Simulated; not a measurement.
# KAl3: the cost of one run

Computed with an electronic-structure code (DFT r2SCAN, scalar-relativistic, plane waves, PAW, unless a step's input says otherwise).

1 further run of the same task is left out (set aside as unsound or not needed).

### 1 The structure to begin with

It takes space group P4/mmm (No. 123, tetragonal). Conventional cell: a = 2.774 Å, b = 2.774 Å, c = 7.592 Å, α = 90.00°, β = 90.00°, γ = 90.00°. Al (site symmetry 4/mmm) has 12 Al at 2.77 to 2.88 Å as nearest neighbours. Al (site symmetry 4mm) is surrounded by 4 Cu at 2.59 Å and 8 Al at 2.77 to 2.88 Å. Cu (site symmetry 4/mmm) is surrounded by 8 Al at 2.59 Å and 4 Cu at 2.77 Å.

Structure file:

```
Al Cu
1.0
     2.77378    0.00000    0.00000
     0.00000    2.77378    0.00000
     0.00000    0.00000    7.59186
Al Cu
3 1
Direct
  0.00000 0.00000 0.50000
  0.50000 0.50000 0.22264
  0.50000 0.50000 0.77736
  0.00000 0.00000 0.00000
```

It goes back to an entry of the Materials Project, which need not be the stable form.

This cell was relaxed beforehand with the same method: volume 14.60 Å³/atom, gap on the mesh none (metal).

### 2 Cu → K: the starting cell

KAl3 starts from the relaxed positions of Al3Cu, with all lengths scaled by 1.094, a guess from tabulated radii.

### 3 Quick check of gap, pressure and forces (KAl3)

input.yaml

```yaml
crystal:
  lattice:
    - [3.0355539678, 0.0, 0.0]
    - [0.0, 3.0355539678, 0.0]
    - [0.0, 0.0, 8.3083384477]
  atoms:
    - { symbol: Al, position: [0.0, 0.0, 0.5] }
    - { symbol: Al, position: [0.5, 0.5, 0.2226430006] }
    - { symbol: Al, position: [0.5, 0.5, 0.7773569994] }
    - { symbol: K, position: [0.0, 0.0, 0.0] }
basis:
  ecutwfc: 500
kpoints:
  mp_grid: { grid: [6, 6, 2] }
hamiltonian:
  xc: r2scan
scf:
  occupations: { method: gaussian, width: 0.1 }
output:
  forces: true
  stress: true
  eigenvalues: true
```

Command:

```
dft run input.yaml --threads 1 --pin off --max-ram 2560MiB --backend cpu --events-out ev --progress --plain --runs-dir out
```

What time and memory should one allow on 1 thread of Intel Xeon at 2.50GHz (Skylake/Cascade Lake), shared host?

About 7.7 s, with a peak of 0.49 GiB.
